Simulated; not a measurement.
**Ta2H: from a guess to a relaxed structure**

The task: take a trial cell of Ta2H to zero force and stress.

Computed with an electronic-structure code (DFT PBE, scalar-relativistic, plane waves, PAW, unless a step's input says otherwise).

## Step 1: The system as given

Symmetry: P4/mmm, No. 123, tetragonal system. The conventional cell has a = 2.657 Å, b = 2.657 Å, c = 5.482 Å, α = 90.00°, β = 90.00°, γ = 90.00°. Ta (site symmetry 4mm) is surrounded by 1 Ta at 2.25 Å and 4 H at 2.48 Å. H (site symmetry 4/mmm) has 8 Ta at 2.48 Å as nearest neighbours.

As a file:

```cif
data_structure
_symmetry_space_group_name_H-M 'P4/mmm'
_symmetry_Int_Tables_number 123
_cell_length_a 2.6568
_cell_length_b 2.6568
_cell_length_c 5.4817
_cell_angle_alpha 90.000
_cell_angle_beta 90.000
_cell_angle_gamma 90.000
_cell_volume 38.69
loop_
_atom_site_label
_atom_site_type_symbol
_atom_site_symmetry_multiplicity
_atom_site_Wyckoff_symbol
_atom_site_fract_x
_atom_site_fract_y
_atom_site_fract_z
_atom_site_occupancy
Ta1 Ta 2 h 0.50000 0.50000 0.29500 1
H1 H 1 a 0.00000 0.00000 0.00000 1
```

Recipe of the guess: species swapped into a database cell of Ga2Cu (P4/mmm, No. 123), with Ta on the Ga sites and H on the Cu sites. Its size is a rough estimate.

## Step 2: Probe: one point on a coarse mesh

File input.yaml:

```yaml
crystal:
  lattice:
    - [2.65684419, 0.0, 0.0]
    - [0.0, 2.65684419, 0.0]
    - [0.0, 0.0, 5.48173648]
  atoms:
    - { symbol: Ta, position: [0.5, 0.5, 0.29499999] }
    - { symbol: Ta, position: [0.5, 0.5, 0.70500001] }
    - { symbol: H, position: [0.0, 0.0, 0.0] }
basis:
  ecutwfc: 420
kpoints:
  mp_grid: { grid: [6, 6, 4] }
hamiltonian:
  xc: pbe
scf:
  occupations: { method: gaussian, width: 0.1 }
  lower_state_search: "off"
output:
  forces: true
  stress: true
  eigenvalues: true
```

Command:

```
dft run input.yaml --threads 1 --pin off --max-ram 2048MiB --backend cpu --events-out ev --progress --plain --runs-dir out
```

What it wrote, shortened:

```text
Warning: RAYON_NUM_THREADS=1 ignored (pool sized by the plan → 1); use --threads N
[...]
Pseudopotentials: kind: paw
Pseudopotential: Ta, paw, valence charge 13, recommended cutoff 420 eV (normal), Ta.paw
Pseudopotential: H, paw, valence charge 1, recommended cutoff 420 eV (normal), H.paw
Functional definition: PBE
[...]
Crystal: 3 atoms, lattice volume = 38.695 Å³
Basis set: ecut = 420 eV, 751 PW (Γ), exchange–correlation on 36×36×80 points (8 copies of the dense FFT grid, shifted against one another)
Bands: 18, of which v1, the nominal top of the filled ones, is band 14 counted from 1 (13 counted from 0)
Symmetry: 16 space group operations
Space group: P4/mmm (ITA 123), of the structure as read, at distance tolerance 3.4e-5 Å
k-points: 30 of 144
[...]
SCF iter   1: F=—  HF=-19876.207599 eV  |F-HF|=—  |Δ(HF+E_count)|=         —  Δρ=1.07e-2  dr2=4.15e-2  ethr=1.77e-3  ⟨swp⟩=5.3  Hψ=2598  notcnv=0
[...]
SCF iter   7: F=-19876.198974 eV  HF=-19876.198974 eV  |F-HF|=5.86e-9  |Δ(HF+E_count)|=   6.73e-8  Δρ=4.21e-6  dr2=8.65e-9  ethr=3.70e-10  ⟨swp⟩=6.1  Hψ=2313  notcnv=0
[...]
SCF converged after 7 iterations
Free energy (F): -19876.198974 eV
[...]
E sigma→0 (E₀):  -19876.191517 eV
Entropy (-TS):   -0.014914 eV (-4.971 meV/atom)
Fermi energy:    18.134354 eV
[...]
--- Forces (eV/Å), atoms counted from 1 ---
  atom   1  Ta     0.00000000     0.00000000    -9.37291537
  atom   2  Ta     0.00000000     0.00000000     9.37291537
  atom   3  H      0.00000000    -0.00000000     0.00000000
[...]
--- Stress (GPa, compression-positive) ---
       21.754177       0.000000       0.000000
        0.000000      21.754177       0.000000
        0.000000       0.000000      59.129845
  P = ⅓ Tr σ = 34.2127 GPa (342.127 kbar)
--- Band table (eV; the first three rows and the last of 30) ---
  k-point 0: bands = ["-49.4628", "-49.0775", "-17.5994", "-15.2771", "-15.2771", "-14.9233", "-14.9233", "-14.7253", "8.6457", "13.3827", "13.7118", "14.5675", "16.0878", "16.9231", "19.6440", "19.6440", "24.4656", "24.9619"]
[...]
```

It took 1.7 s on 1 thread of Arm Neoverse V1, shared host; peak memory 0.27 GiB.

From the probe: pressure 34.2 GPa, largest force 9.37 eV/Å, gap on this mesh none (metal). A cheap, loose relaxation comes first.

## Step 3: A loose first relaxation

input.yaml, as its differences from that of step 2:

```diff
@@ -22 +22,6 @@
   eigenvalues: true
+relax:
+  adjacent_minimum: "off"
+  f_tol: 0.04
+  max_steps: 70
+  cell: { stress_tol: 0.4 }
```

Command:

```
dft run input.yaml --threads 1 --pin off --max-ram 2048MiB --backend cpu --events-out ev --progress --plain --runs-dir out
```

What it wrote:

```text
Warning: RAYON_NUM_THREADS=1 ignored (pool sized by the plan → 1); use --threads N
Engine: dft, aarch64-unknown-linux-gnu
[... 4 set-up lines as earlier in the session ...]
  parameter kappa = 0.804
  parameter beta = 0.06672455060314922
  exchange = pbe_x(kappa = kappa, mu = beta*pi^2/3)
  correlation = pbe_c(beta = beta)
Crystal: 3 atoms, lattice volume = 38.695 Å³
Basis set: ecut = 420 eV, 751 PW (Γ), exchange–correlation on 36×36×80 points (8 copies of the dense FFT grid, shifted against one another)
Bands: 18, of which v1, the nominal top of the filled ones, is band 14 counted from 1 (13 counted from 0)
[... 2 set-up lines as earlier in the session ...]
k-points: 30 of 144
Non-local potential: Ta, projectors of the file, l = 0: 3, l = 1: 2, l = 2: 2, l = 3: 1
Non-local potential: H, projectors of the file, l = 0: 2, l = 1: 1
PAW form: soft (Blöchl's): semilocal exchange-correlation on the pseudo side does not see the compensation charge
PAW one-centre angular grid: Ta, 590 points (default); XC on 64 Gauss nodes
PAW one-centre angular grid: H, 110 points (default); XC on 64 Gauss nodes
Initial density: superposition of atomic densities (neutral atoms: chi_scale 0, normalization atom), corrected by the library's trained network
Initial wavefunctions: pseudopotential atomic-orbital guess
Functional: x = pbe(κ = 0.804, μ = 0.2195149727645171), c = pbe(β = 0.06672455060314922)
SCF iter   1: F=—  HF=-19876.207599 eV  |F-HF|=—  |Δ(HF+E_count)|=         —  Δρ=1.07e-2  dr2=4.15e-2  ethr=1.77e-3  ⟨swp⟩=5.3  Hψ=2607  notcnv=0
preconditioner: auto → none  [metal: Δε(μ)=0.026 eV  Ē_g=5.589 eV  σ=0.100 eV  W_gap=0.14  n_scr=8 (ndim 8)  ℏωp=19.8 eV  f_vac=0.000  D(μ)=3.19/eV (n_scr^D=38)  sad-step TF]
SCF iter   2: F=—  HF=-19876.202489 eV  |F-HF|=—  |Δ(HF+E_count)|=   5.11e-3  Δρ=6.36e-3  dr2=1.73e-2  ethr=1.54e-4  ⟨swp⟩=1.0  Hψ=780  notcnv=0
SCF iter   3: F=—  HF=-19876.200624 eV  |F-HF|=—  |Δ(HF+E_count)|=   1.87e-3  Δρ=2.40e-3  dr2=9.19e-3  ethr=6.40e-5  ⟨swp⟩=2.0  Hψ=686  notcnv=0
SCF iter   4: F=—  HF=-19876.198992 eV  |F-HF|=—  |Δ(HF+E_count)|=   1.63e-3  Δρ=5.00e-4  dr2=1.50e-4  ethr=3.40e-5  ⟨swp⟩=2.0  Hψ=695  notcnv=0
SCF iter   5: F=—  HF=-19876.198971 eV  |F-HF|=—  |Δ(HF+E_count)|=   2.08e-5  Δρ=1.63e-4  dr2=3.27e-6  ethr=5.55e-7  ⟨swp⟩=2.0  Hψ=753  notcnv=0
SCF iter   6: F=—  HF=-19876.198974 eV  |F-HF|=—  |Δ(HF+E_count)|=   3.33e-6  Δρ=2.91e-5  dr2=1.08e-7  ethr=1.21e-8  ⟨swp⟩=2.3  Hψ=831  notcnv=0  defer=1
SCF iter   7: F=-19876.198974 eV  HF=-19876.198974 eV  |F-HF|=5.86e-9  |Δ(HF+E_count)|=   6.78e-8  Δρ=4.22e-6  dr2=8.68e-9  ethr=3.70e-10  ⟨swp⟩=6.1  Hψ=2316  notcnv=0
SCF 1 converged in 7 iterations: F = -19876.198974 eV  dr2 = 8.68e-9
relax step   1: F+E_penalty+E_count = -19876.19897446 eV  Δ(F+E_penalty+E_count) = +0.000e0 eV  max|allowed force component| = 9.373e0 eV/Å  Δτ_max = 0.0000 Å  P = +34.213 GPa  Ω = 38.695 Å³  (7 SCF iters, dr2 threshold 1.00e-7 eV, accepted)
Crystal: 3 atoms, lattice volume = 40.654 Å³
Basis set: ecut = 420 eV, 807 PW (Γ), exchange–correlation on 36×36×80 points (8 copies of the dense FFT grid, shifted against one another)
Initial density: handed on by an earlier stage of this run
Initial wavefunctions: those handed on with the density
SCF iter   1: F=—  HF=-19878.608470 eV  |F-HF|=—  |Δ(HF+E_count)|=         —  Δρ=4.09e-2  dr2=2.11e0  ethr=3.10e-3  ⟨swp⟩=6.6  Hψ=2804  notcnv=0
preconditioner: auto → none  [insulator: Δε(μ)=0.310 eV  Ē_g=5.556 eV  σ=0.100 eV  W_gap=0.76  n_scr=8 (ndim 8)  ℏωp=19.3 eV  f_vac=0.000  D(μ)=0.88/eV (n_scr^D=2)  ε∞_Penn≈13.1]
SCF iter   2: F=—  HF=-19878.786894 eV  |F-HF|=—  |Δ(HF+E_count)|=   1.78e-1  Δρ=3.54e-2  dr2=2.97e0  ethr=3.10e-3  ⟨swp⟩=3.5  Hψ=1306  notcnv=0  defer=10
SCF iter   3: F=—  HF=-19878.208317 eV  |F-HF|=—  |Δ(HF+E_count)|=   5.79e-1  Δρ=1.26e-2  dr2=5.08e-2  ethr=3.10e-3  ⟨swp⟩=3.0  Hψ=1120  notcnv=0  defer=9
SCF iter   4: F=—  HF=-19878.207416 eV  |F-HF|=—  |Δ(HF+E_count)|=   9.01e-4  Δρ=3.83e-3  dr2=7.40e-3  ethr=1.88e-4  ⟨swp⟩=2.7  Hψ=1079  notcnv=0  defer=9
SCF iter   5: F=—  HF=-19878.205099 eV  |F-HF|=—  |Δ(HF+E_count)|=   2.32e-3  Δρ=1.59e-3  dr2=8.29e-4  ethr=2.74e-5  ⟨swp⟩=1.3  Hψ=550  notcnv=0  defer=9
SCF iter   6: F=—  HF=-19878.204915 eV  |F-HF|=—  |Δ(HF+E_count)|=   1.84e-4  Δρ=4.22e-4  dr2=8.36e-5  ethr=3.07e-6  ⟨swp⟩=3.0  Hψ=954  notcnv=0  defer=9
SCF iter   7: F=—  HF=-19878.204823 eV  |F-HF|=—  |Δ(HF+E_count)|=   9.16e-5  Δρ=9.14e-5  dr2=3.66e-6  ethr=3.10e-7  ⟨swp⟩=2.3  Hψ=717  notcnv=0  defer=9
SCF iter   8: F=-19878.204822 eV  HF=-19878.204822 eV  |F-HF|=6.71e-8  |Δ(HF+E_count)|=   1.23e-6  Δρ=1.51e-5  dr2=1.04e-7  ethr=1.11e-9  ⟨swp⟩=5.1  Hψ=2442  notcnv=0
SCF 2 converged in 8 iterations: F = -19878.204822 eV  dr2 = 1.04e-7
relax step   2: F+E_penalty+E_count = -19878.20482187 eV  Δ(F+E_penalty+E_count) = -2.006e0 eV  max|allowed force component| = 1.350e0 eV/Å  Δτ_max = 0.1946 Å  P = +6.591 GPa  Ω = 40.654 Å³  energy of the carried Pulay correction = -1.162e-3 eV  (8 SCF iters, dr2 threshold 3.00e-7 eV, accepted)
Crystal: 3 atoms, lattice volume = 41.301 Å³
Basis set: ecut = 420 eV, 823 PW (Γ), exchange–correlation on 36×36×80 points (8 copies of the dense FFT grid, shifted against one another)
iter 1 solved again at ethr=3.69e-4 eV; its pass at ethr=3.10e-3 eV (dr2=9.96e-2 eV) is discarded
SCF iter   1: F=—  HF=-19878.311562 eV  |F-HF|=—  |Δ(HF+E_count)|=         —  Δρ=9.72e-3  dr2=1.00e-1  ethr=3.69e-4  ⟨swp⟩=1.0  Hψ=3046  notcnv=0
preconditioner: auto → none  [metal: Δε(μ)=0.046 eV  Ē_g=5.403 eV  σ=0.100 eV  W_gap=0.25  n_scr=8 (ndim 8)  ℏωp=19.2 eV  f_vac=0.000  D(μ)=1.23/eV (n_scr^D=8)]
SCF iter   2: F=—  HF=-19878.317665 eV  |F-HF|=—  |Δ(HF+E_count)|=   6.10e-3  Δρ=7.77e-3  dr2=1.46e-1  ethr=3.69e-4  ⟨swp⟩=2.8  Hψ=965  notcnv=0
SCF iter   3: F=—  HF=-19878.291708 eV  |F-HF|=—  |Δ(HF+E_count)|=   2.60e-2  Δρ=3.07e-3  dr2=1.72e-3  ethr=3.69e-4  ⟨swp⟩=2.0  Hψ=937  notcnv=0  defer=5
SCF iter   4: F=—  HF=-19878.291757 eV  |F-HF|=—  |Δ(HF+E_count)|=   4.97e-5  Δρ=7.58e-4  dr2=7.43e-4  ethr=6.38e-6  ⟨swp⟩=2.6  Hψ=878  notcnv=0  defer=5
SCF iter   5: F=—  HF=-19878.291607 eV  |F-HF|=—  |Δ(HF+E_count)|=   1.50e-4  Δρ=2.43e-4  dr2=6.50e-6  ethr=2.75e-6  ⟨swp⟩=2.0  Hψ=657  notcnv=0  defer=5
SCF iter   6: F=—  HF=-19878.291534 eV  |F-HF|=—  |Δ(HF+E_count)|=   7.35e-5  Δρ=4.21e-5  dr2=1.12e-6  ethr=2.41e-8  ⟨swp⟩=2.3  Hψ=835  notcnv=0  defer=5
SCF iter   7: F=-19878.291533 eV  HF=-19878.291533 eV  |F-HF|=3.63e-8  |Δ(HF+E_count)|=   1.68e-7  Δρ=1.04e-5  dr2=5.51e-8  ethr=1.11e-9  ⟨swp⟩=6.2  Hψ=2264  notcnv=0
the search or the solves at the SCF's close seem to have found levels that the self-consistency loop had missed (the run counts 2). By its estimate they hold under 1e-12 electrons; where the run keeps them, the occupations were computed again with them
SCF 3 converged in 7 iterations: F = -19878.291533 eV  dr2 = 5.51e-8
relax step   3: F+E_penalty+E_count = -19878.29153345 eV  Δ(F+E_penalty+E_count) = -8.671e-2 eV  max|allowed force component| = 3.766e-1 eV/Å  Δτ_max = 0.0392 Å  P = +3.166 GPa  Ω = 41.301 Å³  energy of the carried Pulay correction = -1.533e-3 eV  (7 SCF iters, dr2 threshold 3.00e-7 eV, accepted)
Crystal: 3 atoms, lattice volume = 41.924 Å³
Basis set: ecut = 420 eV, 839 PW (Γ), exchange–correlation on 36×36×80 points (8 copies of the dense FFT grid, shifted against one another)
iter 1 solved again at ethr=1.75e-5 eV; its pass at ethr=3.10e-3 eV (dr2=4.73e-3 eV) is discarded
SCF iter   1: F=—  HF=-19878.305115 eV  |F-HF|=—  |Δ(HF+E_count)|=         —  Δρ=2.12e-3  dr2=4.69e-3  ethr=1.75e-5  ⟨swp⟩=2.1  Hψ=2956  notcnv=0
preconditioner: auto → none  [metal: Δε(μ)=0.028 eV  Ē_g=5.323 eV  σ=0.100 eV  W_gap=0.16  n_scr=8 (ndim 8)  ℏωp=19.0 eV  f_vac=0.000  D(μ)=1.39/eV (n_scr^D=8)]
SCF iter   2: F=—  HF=-19878.305452 eV  |F-HF|=—  |Δ(HF+E_count)|=   3.37e-4  Δρ=1.59e-3  dr2=5.91e-3  ethr=1.74e-5  ⟨swp⟩=2.2  Hψ=818  notcnv=0
SCF iter   3: F=—  HF=-19878.304281 eV  |F-HF|=—  |Δ(HF+E_count)|=   1.17e-3  Δρ=7.04e-4  dr2=6.91e-5  ethr=1.74e-5  ⟨swp⟩=2.0  Hψ=688  notcnv=0
SCF iter   4: F=—  HF=-19878.304208 eV  |F-HF|=—  |Δ(HF+E_count)|=   7.29e-5  Δρ=6.32e-5  dr2=1.40e-6  ethr=2.56e-7  ⟨swp⟩=2.5  Hψ=874  notcnv=0
iter 5 did not close the SCF: its close was put off for the readings that it lacked (scf_convergence_deferred on its scf_iter line)
SCF iter   5: F=-19878.304208 eV  HF=-19878.304208 eV  |F-HF|=5.42e-9  |Δ(HF+E_count)|=   8.18e-8  Δρ=1.82e-5  dr2=4.50e-8  ethr=5.20e-9  ⟨swp⟩=2.1  Hψ=722  notcnv=0
SCF iter   6: F=-19878.304208 eV  HF=-19878.304208 eV  |F-HF|=5.20e-10  |Δ(HF+E_count)|=   9.50e-9  Δρ=2.02e-6  dr2=1.33e-9  ethr=1.67e-10  ⟨swp⟩=2.3  Hψ=1788  notcnv=0
SCF 4 converged in 6 iterations: F = -19878.304208 eV  dr2 = 1.33e-9
relax step   4: F+E_penalty+E_count = -19878.30420824 eV  Δ(F+E_penalty+E_count) = -1.267e-2 eV  max|allowed force component| = 1.031e-1 eV/Å  Δτ_max = 0.0102 Å  P = +0.742 GPa  Ω = 41.924 Å³  energy of the carried Pulay correction = -1.886e-3 eV  (6 SCF iters, dr2 threshold 3.00e-7 eV, accepted)
Crystal: 3 atoms, lattice volume = 42.192 Å³
Basis set: ecut = 420 eV, 855 PW (Γ), exchange–correlation on 36×36×80 points (8 copies of the dense FFT grid, shifted against one another)
iter 1 solved again at ethr=7.39e-6 eV; its pass at ethr=3.10e-3 eV (dr2=2.00e-3 eV) is discarded
SCF iter   1: F=—  HF=-19878.308434 eV  |F-HF|=—  |Δ(HF+E_count)|=         —  Δρ=1.82e-3  dr2=2.21e-3  ethr=7.39e-6  ⟨swp⟩=1.8  Hψ=3022  notcnv=0
preconditioner: auto → none  [metal: Δε(μ)=0.077 eV  Ē_g=5.292 eV  σ=0.100 eV  W_gap=0.41  n_scr=8 (ndim 8)  ℏωp=19.0 eV  f_vac=0.000  D(μ)=1.19/eV (n_scr^D=2)]
SCF iter   2: F=—  HF=-19878.307914 eV  |F-HF|=—  |Δ(HF+E_count)|=   5.20e-4  Δρ=7.17e-4  dr2=8.59e-4  ethr=7.39e-6  ⟨swp⟩=2.1  Hψ=750  notcnv=0
SCF iter   3: F=—  HF=-19878.307801 eV  |F-HF|=—  |Δ(HF+E_count)|=   1.13e-4  Δρ=4.57e-4  dr2=2.98e-4  ethr=3.18e-6  ⟨swp⟩=2.0  Hψ=766  notcnv=0
SCF iter   4: F=—  HF=-19878.307677 eV  |F-HF|=—  |Δ(HF+E_count)|=   1.24e-4  Δρ=2.24e-4  dr2=5.32e-5  ethr=1.10e-6  ⟨swp⟩=1.5  Hψ=599  notcnv=0
SCF iter   5: F=—  HF=-19878.307669 eV  |F-HF|=—  |Δ(HF+E_count)|=   8.59e-6  Δρ=5.15e-5  dr2=2.95e-6  ethr=1.97e-7  ⟨swp⟩=2.0  Hψ=650  notcnv=0
SCF iter   6: F=-19878.307668 eV  HF=-19878.307668 eV  |F-HF|=1.34e-8  |Δ(HF+E_count)|=   4.11e-7  Δρ=5.60e-6  dr2=2.06e-8  ethr=1.11e-9  ⟨swp⟩=3.8  Hψ=2303  notcnv=0
SCF 5 converged in 6 iterations: F = -19878.307668 eV  dr2 = 2.06e-8
relax step   5: F+E_penalty+E_count = -19878.30766826 eV  Δ(F+E_penalty+E_count) = -3.460e-3 eV  max|allowed force component| = 8.015e-3 eV/Å  Δτ_max = 0.0043 Å  P = -0.146 GPa  Ω = 42.192 Å³  energy of the carried Pulay correction = -2.035e-3 eV  (6 SCF iters, dr2 threshold 3.00e-7 eV, accepted)
Basis set: ecut = 420 eV, 855 PW (Γ), exchange–correlation on 40×40×80 points (8 copies of the dense FFT grid, shifted against one another)
Initial wavefunctions: pseudopotential atomic-orbital guess (no wavefunctions were taken with the density)
iter 1 solved again at ethr=1.13e-7 eV; its pass at ethr=3.10e-3 eV (dr2=3.06e-5 eV) is discarded
SCF iter   1: F=—  HF=-19878.309967 eV  |F-HF|=—  |Δ(HF+E_count)|=         —  Δρ=5.76e-4  dr2=5.15e-6  ethr=1.13e-7  ⟨swp⟩=3.0  Hψ=3754  notcnv=0
preconditioner: auto → none  [metal: Δε(μ)=0.050 eV  Ē_g=5.289 eV  σ=0.100 eV  W_gap=0.28  n_scr=8 (ndim 8)  ℏωp=19.0 eV  f_vac=0.000  D(μ)=1.28/eV (n_scr^D=8)]
SCF iter   2: F=—  HF=-19878.310209 eV  |F-HF|=—  |Δ(HF+E_count)|=   2.41e-4  Δρ=2.87e-4  dr2=1.25e-6  ethr=1.91e-8  ⟨swp⟩=2.0  Hψ=581  notcnv=0
SCF iter   3: F=—  HF=-19878.310277 eV  |F-HF|=—  |Δ(HF+E_count)|=   6.85e-5  Δρ=3.57e-5  dr2=2.12e-6  ethr=4.63e-9  ⟨swp⟩=2.2  Hψ=822  notcnv=0
SCF iter   4: F=—  HF=-19878.310277 eV  |F-HF|=—  |Δ(HF+E_count)|=   8.85e-8  Δρ=1.02e-5  dr2=7.81e-9  ethr=4.63e-9  ⟨swp⟩=2.0  Hψ=732  notcnv=0
iter 5 did not close the SCF: its close was put off for the readings that it lacked (scf_convergence_deferred on its scf_iter line)
SCF iter   5: F=-19878.310277 eV  HF=-19878.310277 eV  |F-HF|=5.24e-10  |Δ(HF+E_count)|=   7.11e-8  Δρ=1.42e-6  dr2=2.20e-10  ethr=2.89e-11  ⟨swp⟩=2.0  Hψ=836  notcnv=0
SCF iter   6: F=-19878.310277 eV  HF=-19878.310277 eV  |F-HF|=1.09e-11  |Δ(HF+E_count)|=  5.49e-10  Δρ=1.50e-7  dr2=1.18e-11  ethr=1.00e-12  ⟨swp⟩=2.0  Hψ=1720  notcnv=0
SCF 6 converged in 6 iterations: F = -19878.310277 eV  dr2 = 1.18e-11
relax step   6: F+E_penalty+E_count = -19878.31027715 eV  Δ(F+E_penalty+E_count) = -2.609e-3 eV  max|allowed force component| = 8.065e-3 eV/Å  Δτ_max = 0.0000 Å  P = -0.097 GPa  Ω = 42.192 Å³  stress off target by 1.67e-1 GPa  SCF on the basis re-selected at this cell (its energy is not comparable with the rows above)  (6 SCF iters)
basis re-selected at this cell: Δ(F+E_penalty+E_count) = -2.609e-3 eV, ΔP = +0.048 GPa vs the last step (what re-selecting the basis moved, of the pressure what is left beyond the Pulay correction that the steps carried, after the strain that the cell walked since its last selection, with what the two solves' SCF thresholds leave and, on support functions, any second-order correction that the steps lacked; it is no measure of the basis error at this ecutwfc). The dense FFT grid was sized anew with the basis: this SCF ran on 20×20×40 points, the steps before it on 18×18×40, so part of this shift can come from that change (see relax.cell in the input reference). This SCF's stress stands 1.67e-1 GPa from its target on what of the cell is left free (relax.cell.stress_tol is 4.00e-1 GPa) and its largest allowed force component is 8.07e-3 eV/Å (relax.f_tol is 4.00e-2 eV/Å): within both
SCF converged after 6 iterations
Free energy (F): -19878.310277 eV
Harris-Foulkes:  -19878.310277 eV  (|F-HF|=1.09e-11)
Internal energy: -19878.303855 eV  (E = F + TS)
E sigma→0 (E₀):  -19878.307066 eV
Entropy (-TS):   -0.006422 eV (-2.141 meV/atom)
Fermi energy:    16.546285 eV
--- Per-component energies (eV) ---
  E_band       = -267.953279
  E_kinetic    = 743.507078
  E_local      = -1317.482396  (includes V_loc(G=0)·N_el)
  E_nonlocal   = 33.145189
  E_hartree    = 458.756448
  E_xc         = -444.640339
  E_vxc        = -418.175119  (∫ρ·V_xc dr)
  E_paw        = -16793.910595  (= ΣΔE_a)
  E_vpaw       = -226.460350  (= ΣTr[D̂ρ^β])
  E_aug_tail   = -0.000441  (compensation charges beyond the density's cutoff)
  E_ewald      = -2557.678800
  E_smearing   = -0.006422  (= −TS)
  E_closure    = -0.000000  (closes the sum)
  Σ components = -19878.310277   (vs F -19878.310277, Δ=0.00e0)
--- Forces (eV/Å), atoms counted from 1 ---
  atom   1  Ta     0.00000000     0.00000000     0.00806548
  atom   2  Ta     0.00000000     0.00000000    -0.00806548
  atom   3  H     -0.00000000    -0.00000000     0.00000000
  max |Σ_I F_I| component: 9.86e-32 eV/Å
--- Stress (GPa, compression-positive) ---
       -0.167413       0.000000       0.000000
        0.000000      -0.167413       0.000000
        0.000000       0.000000       0.043381
  P = ⅓ Tr σ = -0.0971 GPa (-0.971 kbar)
--- Band table (eV; the first three rows and the last of 30) ---
  k-point 0: bands = ["-51.2166", "-51.1396", "-18.3816", "-17.2760", "-17.2206", "-17.2206", "-17.1214", "-17.1214", "6.9185", "12.0408", "13.5187", "13.5637", "13.6606", "14.5310", "18.2956", "18.2956", "22.0368", "22.0368"]
  k-point 1: bands = ["-51.2054", "-51.1509", "-18.2300", "-17.4487", "-17.2063", "-17.2063", "-17.1360", "-17.1360", "7.2042", "11.0535", "13.6889", "13.9161", "14.3725", "14.5903", "18.6833", "18.6833", "21.2345", "21.2345"]
  k-point 2: bands = ["-51.1793", "-51.1771", "-17.8678", "-17.8319", "-17.1734", "-17.1734", "-17.1692", "-17.1692", "7.5648", "10.3167", "13.9755", "14.0532", "14.4612", "15.1070", "19.6031", "19.6031", "19.9674", "19.9674"]
  k-point 29: bands = ["-51.0233", "-51.0214", "-18.1280", "-18.1280", "-18.1208", "-18.1208", "-17.6047", "-17.5817", "10.3184", "12.7359", "14.9075", "14.9075", "15.6281", "15.6281", "17.8414", "18.1341", "18.7888", "24.6462"]
--- Relaxed structure (5 steps of the walk, 5 accepted, 1 SCFs on fresh bases) ---
  F+E_penalty+E_count = -19878.31027715 eV   max|allowed force component| = 8.065e-3 eV/Å   (the final SCF, on the basis selected at the relaxed cell)
  cell:  # Å, volume = 42.1918 Å³
    - [2.7599316373239433, -1.5128288439351528e-34, 0.0]
    - [-1.5128288439351528e-34, 2.7599316373239433, 0.0]
    - [0.0, 0.0, 5.5389966327091935]
  atoms:
    - { symbol: Ta, position: [0.5, 0.5, 0.24968782389002991] }
    - { symbol: Ta, position: [0.5, 0.5, 0.7503121761099701] }
    - { symbol: H, position: [1.9859070383840853e-34, 1.0948917131775378e-35, 1.687760543086699e-18] }
```

It took 8.7 s on 1 thread of Arm Neoverse V1, shared host; peak memory 0.27 GiB.

Relaxation path:

| step | energy from step 1 (eV/cell) | largest force component (eV/Å) | pressure (GPa) | volume (Å³) |
| --- | --- | --- | --- | --- |
| 1 | 0.0000 | 9.3729 | 34.21 | 38.69 |
| 2 | -2.0058 | 1.3498 | 6.59 | 40.65 |
| 3 | -2.0926 | 0.3766 | 3.17 | 41.30 |
| 4 | -2.1052 | 0.1031 | 0.74 | 41.92 |
| 5 | -2.1087 | 0.0080 | -0.15 | 42.19 |
| 6 | -2.1113 | 0.0081 | -0.10 | 42.19 |

Step 1 is the start. Step 6 repeats the geometry before it on a plane-wave basis chosen anew for that cell, so its energy need not be comparable with the rows above.

|  | before | after | change |
| --- | --- | --- | --- |
| a (Å) | 2.657 | 2.760 | +3.9 % |
| b (Å) | 2.657 | 2.760 | +3.9 % |
| c (Å) | 5.482 | 5.539 | +1.0 % |
| volume (Å³/atom) | 12.90 | 14.06 | +9.0 % |
| shortest distance (Å) | 2.248 | 2.392 | +6.4 % |
| space group (0.01 Å) | P4/mmm | P4/mmm | same |

The run keeps the 16 symmetry operations of the start, so it could not have lowered the symmetry.

[end of part 1 of 2]
